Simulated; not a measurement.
# A bilayer of two NbTeS sheets of the 1T type, the upper one turned by 180 degrees about the normal: two sheets slid over each other

Aim: map the energy of a bilayer of two NbTeS sheets of the 1T type, the upper one turned by 180 degrees about the normal (6 atoms in the cell) over two coordinates, and find its wells, ridges and stiffness.

Program: an electronic-structure code. Level of theory: DFT PBE+D3(BJ), scalar-relativistic, plane waves, PAW. These are calculated values, not measurements.

4 further runs of the same task are left out: 4 set aside as unsound or not needed.

### Step 1. The system as given

The structure is trigonal, space group P3m1 (No. 156). Conventional cell: a = 3.487 Å, b = 3.487 Å, c = 32.000 Å, α = 90.00°, β = 90.00°, γ = 120.00°. Nb (site symmetry 3m) is surrounded by 3 S at 2.46 Å and 3 Te at 2.81 Å. S (site symmetry 3m) has 3 Nb at 2.46 Å as nearest neighbours. Te (site symmetry 3m) has 3 Nb at 2.81 Å as nearest neighbours.

Structure file:

```cif
data_structure
_symmetry_space_group_name_H-M 'P3m1'
_symmetry_Int_Tables_number 156
_cell_length_a 3.4868
_cell_length_b 3.4868
_cell_length_c 32.0000
_cell_angle_alpha 90.000
_cell_angle_beta 90.000
_cell_angle_gamma 120.000
_cell_volume 336.92
loop_
_atom_site_label
_atom_site_type_symbol
_atom_site_symmetry_multiplicity
_atom_site_Wyckoff_symbol
_atom_site_fract_x
_atom_site_fract_y
_atom_site_fract_z
_atom_site_occupancy
Nb1 Nb 1 a 0.00000 0.00000 0.50570 1
S1 S 1 b 0.33333 0.66667 0.55005 1
Te1 Te 1 c 0.66667 0.33333 0.44425 1
```

This sheet was relaxed beforehand with the same method; its gap on the mesh is none (metal).

### Step 2. The lower layer alone in the bilayer's cell

A dipole layer in the vacuum cancels the field that periodic copies would set up if the slab's two faces differ.

Contents of input.yaml:

```yaml
crystal:
  lattice:
    - [3.4867845546, 0.0, 0.0]
    - [-1.7433922773, 3.0196440018, 0.0]
    - [0.0, 0.0, 24.2706554509]
  atoms:
    - { symbol: Nb, position: [0.0, 0.0, 0.2664253258] }
    - { symbol: S, position: [0.3333333333, 0.6666666667, 0.3248914205] }
    - { symbol: Te, position: [0.6666666667, 0.3333333333, 0.1854090842] }
basis:
  ecutwfc: 420
kpoints:
  mp_grid: { grid: [12, 12, 1] }
hamiltonian:
  xc: pbe
  dispersion: d3bj
scf:
  occupations: { method: gaussian, width: 0.1 }
output:
  forces: true
  eigenvalues: true
efield:
  axis: 3
  dipole_correction: true
  ramp_width: 0.04
```

Run with:

```console
$ dft run input.yaml --threads 1 --pin off --max-ram 3072MiB --backend cpu --events-out ev --progress --plain --runs-dir out
```

Output, cut to the lines that bear on the results:

```text
Warning: RAYON_NUM_THREADS=1 ignored (pool sized by the plan → 1); use --threads N
[...]
Pseudopotentials: kind: paw
Pseudopotential: Nb, paw, valence charge 13, recommended cutoff 420 eV (normal), Nb.paw
Pseudopotential: S, paw, valence charge 6, recommended cutoff 420 eV (normal), S.paw
Pseudopotential: Te, paw, valence charge 16, recommended cutoff 420 eV (normal), Te.paw
Functional definition: PBE
[...]
Crystal: 3 atoms, lattice volume = 255.542 Å³
Basis set: ecut = 420 eV, 4971 PW (Γ), exchange–correlation on 48×48×360 points (8 copies of the dense FFT grid, shifted against one another)
Bands: 22, of which v1, the nominal top of the filled ones, is band 18 counted from 1 (17 counted from 0)
Symmetry: 6 space group operations
Space group: P3m1 (ITA 156), of the structure as read, at distance tolerance 6.3e-5 Å
k-points: 19 of 144 (time reversal used)
[...]
SCF iter   1: F=—  HF=-12437.458471 eV  |F-HF|=—  |Δ(HF+E_count)|=         —  Δρ=2.86e-3  dr2=2.75e-1  ethr=1.77e-3  p=-0.092 e·Å  D=-6.53e-2 V/Å  ΔV_dip=1.59 eV  dr2_dipole=6.86e-2  V_vac-E_F(+/−)=5.57/3.99 eV  ⟨swp⟩=9.2  Hψ=2408  notcnv=0
[...]
SCF iter   8: F=-12437.437430 eV  HF=-12437.437430 eV  |F-HF|=5.98e-8  |Δ(HF+E_count)|=   3.26e-7  Δρ=2.35e-6  dr2=2.19e-8  ethr=2.86e-10  p=-0.052 e·Å  D=-3.67e-2 V/Å  ΔV_dip=0.89 eV  dr2_dipole=8.35e-10  V_vac-E_F(+/−)=5.19/4.29 eV  ⟨swp⟩=7.7  Hψ=1979  notcnv=0
[...]
SCF converged after 8 iterations
Free energy (F): -12437.437430 eV
[...]
E sigma→0 (E₀):  -12437.429052 eV
Entropy (-TS):   -0.016755 eV (-5.585 meV/atom)
Fermi energy:    -0.466706 eV
Dipole field:    D = -0.036775 V/Å  (p = -0.051934 e·Å, saw-weighted, corrected)
Work function:   Φ+ = 5.1854 eV   Φ− = 4.2928 eV
Levels:          The Fermi level and band energies are counted from a zero that moves with the ramp; work functions are not
[...]
--- Forces (eV/Å), atoms counted from 1 ---
  atom   1  Nb    -0.00000000    -0.00000000     0.01733284
  atom   2  S      0.00000000    -0.00000000    -0.01353778
  atom   3  Te     0.00000000     0.00000000    -0.00378317
[...]
--- Band table (eV; the first three rows and the last of 19) ---
  k-point 0: bands = ["-55.9919", "-37.4389", "-37.4389", "-37.3713", "-37.3713", "-37.3531", "-32.0733", "-31.9921", "-31.9921", "-14.1101", "-12.9325", "-5.8530", "-3.7819", "-3.7819", "-3.2243", "-0.4697", "-0.4697", "-0.1228", "0.3714", "0.3714", "3.1335", "3.4136"]
[...]
```

It took 8.8 s on 1 thread of Arm Neoverse V1, shared host; peak memory 0.44 GiB.

Read from this run: work function 5.19 eV (top face), 4.29 eV (bottom face); dipole along +c -0.052 e·Å per cell.

### Step 3. Plan of the scan

Atoms count from 1 in the order of the input.

The upper layer of a bilayer is slid over the lower one; relaxed at each slide: nothing; the origin of the map has Te6 above S2; the distance between the facing planes is held at 3.39 Å.

First coordinate, slide of the upper layer along the first cell vector, from Te6 above S2: 6 values from 0.000 to 0.833, periodic. Second coordinate, slide of the upper layer along the second cell vector, from Te6 above S2: 6 values from 0.000 to 0.833, periodic.

Nothing else is relaxed. Points are written as (first, second).

The two vectors of the plane (Å): (3.487, 0.000, 0.000); (-1.743, 3.020, 0.000).

Of the runs on the grid, 8 are shown in the steps below; the others differ only in the two coordinates.

### Step 4. The run at (0/6, 0/6) of the map's two axes

Changes to input.yaml since step 2:

```diff
@@ -9,2 +9,5 @@
     - { symbol: Te, position: [0.6666666667, 0.3333333333, 0.1854090842] }
+    - { symbol: Nb, position: [1.0, 1.0, 0.5455825055] }
+    - { symbol: S, position: [0.6666666667, 0.3333333333, 0.6040486002] }
+    - { symbol: Te, position: [0.3333333333, 0.6666666667, 0.4645662639] }
 basis:
```

Run with:

```console
$ dft run input.yaml --threads 1 --pin off --max-ram 3072MiB --backend cpu --events-out ev --progress --plain --runs-dir out
```

Output, cut to the lines that bear on the results:

```text
Warning: RAYON_NUM_THREADS=1 ignored (pool sized by the plan → 1); use --threads N
[...]
Pseudopotentials: kind: paw
Pseudopotential: Nb, paw, valence charge 13, recommended cutoff 420 eV (normal), Nb.paw
Pseudopotential: S, paw, valence charge 6, recommended cutoff 420 eV (normal), S.paw
Pseudopotential: Te, paw, valence charge 16, recommended cutoff 420 eV (normal), Te.paw
Functional definition: PBE
[...]
Crystal: 6 atoms, lattice volume = 255.542 Å³
Basis set: ecut = 420 eV, 4971 PW (Γ), exchange–correlation on 48×48×360 points (8 copies of the dense FFT grid, shifted against one another)
Bands: 42, of which v1, the nominal top of the filled ones, is band 35 counted from 1 (34 counted from 0)
Symmetry: 6 space group operations
Space group: P3m1 (ITA 156), of the structure as read, at distance tolerance 6.3e-5 Å
k-points: 19 of 144 (time reversal used)
[...]
SCF converged after 9 iterations
Free energy (F): -24875.152868 eV
[...]
E sigma→0 (E₀):  -24875.137730 eV
Entropy (-TS):   -0.030276 eV (-5.046 meV/atom)
Fermi energy:    3.793165 eV
Dipole field:    D = -0.035974 V/Å  (p = -0.050803 e·Å, saw-weighted, corrected)
Work function:   Φ+ = 5.2162 eV   Φ− = 4.3431 eV
Levels:          The Fermi level and band energies are counted from a zero that moves with the ramp; work functions are not
[...]
--- Forces (eV/Å), atoms counted from 1 ---
  atom   1  Nb     0.00000000    -0.00000000     0.05476898
  atom   2  S     -0.00000000    -0.00000000    -0.10067458
  atom   3  Te     0.00000000     0.00000000    -0.01425917
  atom   4  Nb     0.00000000     0.00000000    -0.05352828
  atom   5  S      0.00000000     0.00000000     0.02842387
  atom   6  Te     0.00000000    -0.00000000     0.08523719
[...]
--- Band table (eV; the first three rows and the last of 19) ---
[...]
```

Wall time 17 s (1 thread of Arm Neoverse V1, shared host); peak memory 0.49 GiB.

Read from this run: work function 5.22 eV (top face), 4.34 eV (bottom face); dipole along +c -0.051 e·Å per cell.

### Step 5. The run at (2/6, 4/6) of the map's two axes

Changes to input.yaml since step 4:

```diff
@@ -9,5 +9,5 @@
     - { symbol: Te, position: [0.6666666667, 0.3333333333, 0.1854090842] }
-    - { symbol: Nb, position: [1.0, 1.0, 0.5455825055] }
-    - { symbol: S, position: [0.6666666667, 0.3333333333, 0.6040486002] }
-    - { symbol: Te, position: [0.3333333333, 0.6666666667, 0.4645662639] }
+    - { symbol: Nb, position: [1.3333333333, 1.6666666667, 0.5455825055] }
+    - { symbol: S, position: [1.0, 1.0, 0.6040486002] }
+    - { symbol: Te, position: [0.6666666667, 1.3333333333, 0.4645662639] }
 basis:
```

Run with:

```console
$ dft run input.yaml --threads 1 --pin off --max-ram 3072MiB --backend cpu --events-out ev --progress --plain --runs-dir out
```

Output, cut to the lines that bear on the results:

```text
Warning: RAYON_NUM_THREADS=1 ignored (pool sized by the plan → 1); use --threads N
[...]
Pseudopotentials: kind: paw
Pseudopotential: Nb, paw, valence charge 13, recommended cutoff 420 eV (normal), Nb.paw
Pseudopotential: S, paw, valence charge 6, recommended cutoff 420 eV (normal), S.paw
Pseudopotential: Te, paw, valence charge 16, recommended cutoff 420 eV (normal), Te.paw
Functional definition: PBE
[...]
Crystal: 6 atoms, lattice volume = 255.542 Å³
Basis set: ecut = 420 eV, 4971 PW (Γ), exchange–correlation on 48×48×360 points (8 copies of the dense FFT grid, shifted against one another)
Bands: 42, of which v1, the nominal top of the filled ones, is band 35 counted from 1 (34 counted from 0)
Symmetry: 6 space group operations
Space group: P3m1 (ITA 156), of the structure as read, at distance tolerance 6.3e-5 Å
k-points: 19 of 144 (time reversal used)
[...]
SCF converged after 9 iterations
Free energy (F): -24875.236188 eV
[...]
E sigma→0 (E₀):  -24875.220376 eV
Entropy (-TS):   -0.031626 eV (-5.271 meV/atom)
Fermi energy:    3.789902 eV
Dipole field:    D = -0.035699 V/Å  (p = -0.050414 e·Å, saw-weighted, corrected)
Work function:   Φ+ = 5.1963 eV   Φ− = 4.3299 eV
Levels:          The Fermi level and band energies are counted from a zero that moves with the ramp; work functions are not
[...]
--- Forces (eV/Å), atoms counted from 1 ---
  atom   1  Nb     0.00000000    -0.00000000     0.02347454
  atom   2  S      0.00000000    -0.00000000     0.15626908
  atom   3  Te     0.00000000     0.00000000     0.00499969
  atom   4  Nb     0.00000000     0.00000000    -0.04412129
  atom   5  S      0.00000000     0.00000000     0.00719790
  atom   6  Te    -0.00000000    -0.00000000    -0.14782301
[...]
--- Band table (eV; the first three rows and the last of 19) ---
[...]
```

It took 18 s on 1 thread of Arm Neoverse V1, shared host; peak memory 0.49 GiB.

From the log: work function 5.20 eV (top face), 4.33 eV (bottom face); dipole along +c -0.050 e·Å per cell.

### Step 6. The same system, input altered

Changes to input.yaml since step 5:

```diff
@@ -21,2 +21,3 @@
   occupations: { method: gaussian, width: 0.1 }
+  max_iter: 60
 output:
@@ -28 +29,4 @@
   ramp_width: 0.04
+magnetization:
+  spin_polarized: true
+  initial_magnetization: 1
```

Run with:

```console
$ dft run input.yaml --threads 1 --pin off --max-ram 3072MiB --backend cpu --events-out ev --progress --plain --runs-dir out
```

Output, cut to the lines that bear on the results:

```text
Warning: RAYON_NUM_THREADS=1 ignored (pool sized by the plan → 1); use --threads N
[...]
Pseudopotentials: kind: paw
Pseudopotential: Nb, paw, valence charge 13, recommended cutoff 420 eV (normal), Nb.paw
Pseudopotential: S, paw, valence charge 6, recommended cutoff 420 eV (normal), S.paw
Pseudopotential: Te, paw, valence charge 16, recommended cutoff 420 eV (normal), Te.paw
Functional definition: PBE
[...]
Crystal: 6 atoms, lattice volume = 255.542 Å³
Basis set: ecut = 420 eV, 4971 PW (Γ), exchange–correlation on 48×48×360 points (8 copies of the dense FFT grid, shifted against one another)
Bands: 43, of which v1, the nominal top of the filled ones, is band 35 counted from 1 (34 counted from 0)
Symmetry: 6 space group operations
k-points: 19 of 144 (time reversal used)
[...]
Starting moments: Σ|m| = 1 μB on 6 of 6 sites
[...]
WARN: the starting moments were not kept: the SCF closed with an absolute magnetisation of 6.5e-5 μB, where they sum to 1 μB in size (6 sites). That is at most 0.1 of that sum. Measured as dr2_m measures the in/out step, that magnetisation stands 3.6e-10 eV from none, at or under the [...]
Spin contamination: 0.0000 ħ² per cell (⟨S²⟩ above its minimum at these occupations)
Per-site moments (μB) at R_I (Å): [(-2.165687305324125e-5, 1.0159688375910172), (-1.9011581506277754e-6, 1.0159688375910172), (2.9842823482236884e-7, 1.160801618587634), (-1.213827734403011e-5, 1.0159688375910167), (-1.2612895704750436e-6, 1.0159688375910167), (3.9779846098684437e-7, [...]
Free energy (F): -24875.236188 eV
[...]
E sigma→0 (E₀):  -24875.220375 eV
Entropy (-TS):   -0.031626 eV (-5.271 meV/atom)
Fermi energy:    3.789931 eV
Dipole field:    D = -0.035807 V/Å  (p = -0.050567 e·Å, saw-weighted, corrected)
Work function:   Φ+ = 5.1977 eV   Φ− = 4.3286 eV
Levels:          The Fermi level and band energies are counted from a zero that moves with the ramp; work functions are not
[...]
--- Forces (eV/Å), atoms counted from 1 ---
  atom   1  Nb     0.00000000    -0.00000000     0.02346493
  atom   2  S      0.00000000    -0.00000000     0.15630534
  atom   3  Te     0.00000000     0.00000000     0.00499995
  atom   4  Nb     0.00000000     0.00000000    -0.04415605
  atom   5  S      0.00000000     0.00000000     0.00723013
  atom   6  Te    -0.00000000    -0.00000000    -0.14783639
[...]
--- Band table (eV; the first three rows and the last of 38) ---
[...]
```

Run time: 70 s. Hardware: 1 thread of Arm Neoverse V1, shared host; peak memory 0.64 GiB.

### Step 7. A look at that input

The program finished normally, with warnings (seeded moment not kept). Its log warns: «the starting moments were not kept: the SCF closed with an absolute magnetisation of 6.5e-5 μB, where they sum to 1 μB in size (6 sites) ...»

In the input, magnetization.spin_polarized is true; magnetization.initial_magnetization is 1. The run ends with a total moment of 0.00 μB. Here it did no harm, as the sound run's energy shows (within 1 meV an atom).

The way back: delete magnetization.spin_polarized and magnetization.initial_magnetization (the default then holds).

```tsv
run	ending	energy change	gap (eV)	force (eV/Å)	cycles	time
step 5	converged	0	0.00	0.16	9	18 s
altered	converged	0.0 meV/atom	0.00	0.16	16	70 s
```

With the changed spin polarisation the energy stays within 0.5 meV/atom: no moment survives, so both runs end on the same non-magnetic state.

### Step 8. The run at (4/6, 2/6) of the map's two axes

Changes to input.yaml since step 5:

```diff
@@ -9,5 +9,5 @@
     - { symbol: Te, position: [0.6666666667, 0.3333333333, 0.1854090842] }
-    - { symbol: Nb, position: [1.3333333333, 1.6666666667, 0.5455825055] }
-    - { symbol: S, position: [1.0, 1.0, 0.6040486002] }
-    - { symbol: Te, position: [0.6666666667, 1.3333333333, 0.4645662639] }
+    - { symbol: Nb, position: [1.6666666667, 1.3333333333, 0.5455825055] }
+    - { symbol: S, position: [1.3333333333, 0.6666666667, 0.6040486002] }
+    - { symbol: Te, position: [1.0, 1.0, 0.4645662639] }
 basis:
```

Run with:

```console
$ dft run input.yaml --threads 1 --pin off --max-ram 3072MiB --backend cpu --events-out ev --progress --plain --runs-dir out
```

Output, cut to the lines that bear on the results:

```text
[...]
SCF converged after 10 iterations
Free energy (F): -24875.233943 eV
[...]
E sigma→0 (E₀):  -24875.218163 eV
Entropy (-TS):   -0.031559 eV (-5.260 meV/atom)
Fermi energy:    3.792936 eV
Dipole field:    D = -0.035662 V/Å  (p = -0.050362 e·Å, saw-weighted, corrected)
Work function:   Φ+ = 5.1919 eV   Φ− = 4.3264 eV
Levels:          The Fermi level and band energies are counted from a zero that moves with the ramp; work functions are not
[...]
--- Forces (eV/Å), atoms counted from 1 ---
  atom   1  Nb    -0.00000000    -0.00000000    -0.01602422
  atom   2  S      0.00000000    -0.00000000     0.16948768
  atom   3  Te     0.00000000     0.00000000     0.02215084
  atom   4  Nb     0.00000000     0.00000000    -0.06096474
  atom   5  S      0.00000000     0.00000000     0.01507679
  atom   6  Te    -0.00000000    -0.00000000    -0.12976313
[...]
--- Band table (eV; the first three rows and the last of 19) ---
[...]
```

It took 17 s on 1 thread of Arm Neoverse V1, shared host; peak memory 0.49 GiB.

This gives work function 5.19 eV (top face), 4.33 eV (bottom face); dipole along +c -0.050 e·Å per cell.

### Step 9. The run at (0/6, 1/6) of the map's two axes

Changes to input.yaml since step 8:

```diff
@@ -9,5 +9,5 @@
     - { symbol: Te, position: [0.6666666667, 0.3333333333, 0.1854090842] }
-    - { symbol: Nb, position: [1.6666666667, 1.3333333333, 0.5455825055] }
-    - { symbol: S, position: [1.3333333333, 0.6666666667, 0.6040486002] }
-    - { symbol: Te, position: [1.0, 1.0, 0.4645662639] }
+    - { symbol: Nb, position: [1.0, 1.1666666667, 0.5455825055] }
+    - { symbol: S, position: [0.6666666667, 0.5, 0.6040486002] }
+    - { symbol: Te, position: [0.3333333333, 0.8333333333, 0.4645662639] }
 basis:
```

Run with:

```console
$ dft run input.yaml --threads 1 --pin off --max-ram 3072MiB --backend cpu --events-out ev --progress --plain --runs-dir out
```

Output, cut to the lines that bear on the results:

```text
Warning: RAYON_NUM_THREADS=1 ignored (pool sized by the plan → 1); use --threads N
[...]
Pseudopotentials: kind: paw
Pseudopotential: Nb, paw, valence charge 13, recommended cutoff 420 eV (normal), Nb.paw
Pseudopotential: S, paw, valence charge 6, recommended cutoff 420 eV (normal), S.paw
Pseudopotential: Te, paw, valence charge 16, recommended cutoff 420 eV (normal), Te.paw
Functional definition: PBE
[...]
Crystal: 6 atoms, lattice volume = 255.542 Å³
Basis set: ecut = 420 eV, 4971 PW (Γ), exchange–correlation on 48×48×360 points (8 copies of the dense FFT grid, shifted against one another)
Bands: 42, of which v1, the nominal top of the filled ones, is band 35 counted from 1 (34 counted from 0)
Symmetry: 1 space group operations
Space group: P1 (ITA 1), of the structure as read, at distance tolerance 6.3e-5 Å
k-points: 74 of 144 (time reversal used)
[...]
SCF converged after 9 iterations
Free energy (F): -24875.172394 eV
[...]
E sigma→0 (E₀):  -24875.157117 eV
Entropy (-TS):   -0.030553 eV (-5.092 meV/atom)
Fermi energy:    3.792264 eV
Dipole field:    D = -0.036038 V/Å  (p = -0.050893 e·Å, saw-weighted, corrected)
Work function:   Φ+ = 5.2129 eV   Φ− = 4.3383 eV
Levels:          The Fermi level and band energies are counted from a zero that moves with the ramp; work functions are not
[...]
--- Forces (eV/Å), atoms counted from 1 ---
  atom   1  Nb     0.00408791    -0.00905152     0.04344465
  atom   2  S      0.02744246    -0.04482839    -0.03654752
  atom   3  Te    -0.00190081     0.00167795    -0.00814439
  atom   4  Nb    -0.00778527     0.01427352    -0.05171868
  atom   5  S     -0.00239409     0.00021348     0.02401405
  atom   6  Te    -0.01945045     0.03771496     0.02893200
[...]
--- Band table (eV; the first three rows and the last of 74) ---
[...]
```

It took 70 s on 1 thread of Arm Neoverse V1, shared host; peak memory 0.79 GiB.

Read from this run: work function 5.21 eV (top face), 4.34 eV (bottom face); dipole along +c -0.051 e·Å per cell.

### Step 10. Point (0/6, 3/6) of the map's two axes

Changes to input.yaml since step 9:

```diff
@@ -9,5 +9,5 @@
     - { symbol: Te, position: [0.6666666667, 0.3333333333, 0.1854090842] }
-    - { symbol: Nb, position: [1.0, 1.1666666667, 0.5455825055] }
-    - { symbol: S, position: [0.6666666667, 0.5, 0.6040486002] }
-    - { symbol: Te, position: [0.3333333333, 0.8333333333, 0.4645662639] }
+    - { symbol: Nb, position: [1.0, 1.5, 0.5455825055] }
+    - { symbol: S, position: [0.6666666667, 0.8333333333, 0.6040486002] }
+    - { symbol: Te, position: [0.3333333333, 1.1666666667, 0.4645662639] }
 basis:
```

Run with:

```console
$ dft run input.yaml --threads 1 --pin off --max-ram 3072MiB --backend cpu --events-out ev --progress --plain --runs-dir out
```

Output, cut to the lines that bear on the results:

```text
[...]
SCF converged after 10 iterations
Free energy (F): -24875.227291 eV
[...]
E sigma→0 (E₀):  -24875.211520 eV
Entropy (-TS):   -0.031541 eV (-5.257 meV/atom)
Fermi energy:    3.790813 eV
Dipole field:    D = -0.035748 V/Å  (p = -0.050484 e·Å, saw-weighted, corrected)
Work function:   Φ+ = 5.1974 eV   Φ− = 4.3297 eV
Levels:          The Fermi level and band energies are counted from a zero that moves with the ramp; work functions are not
[...]
--- Forces (eV/Å), atoms counted from 1 ---
  atom   1  Nb    -0.00151614    -0.00087534     0.00856565
  atom   2  S      0.00245089     0.00141502     0.13957047
  atom   3  Te    -0.00251142    -0.00144997     0.01078070
  atom   4  Nb     0.00298369     0.00172263    -0.05020687
  atom   5  S     -0.00664298    -0.00383533     0.01210343
  atom   6  Te     0.00523607     0.00302305    -0.12082497
[...]
--- Band table (eV; the first three rows and the last of 43) ---
[...]
```

Wall time 40 s (1 thread of Arm Neoverse V1, shared host); peak memory 0.62 GiB.

Read from this run: work function 5.20 eV (top face), 4.33 eV (bottom face); dipole along +c -0.050 e·Å per cell.

[end of part 1 of 2]
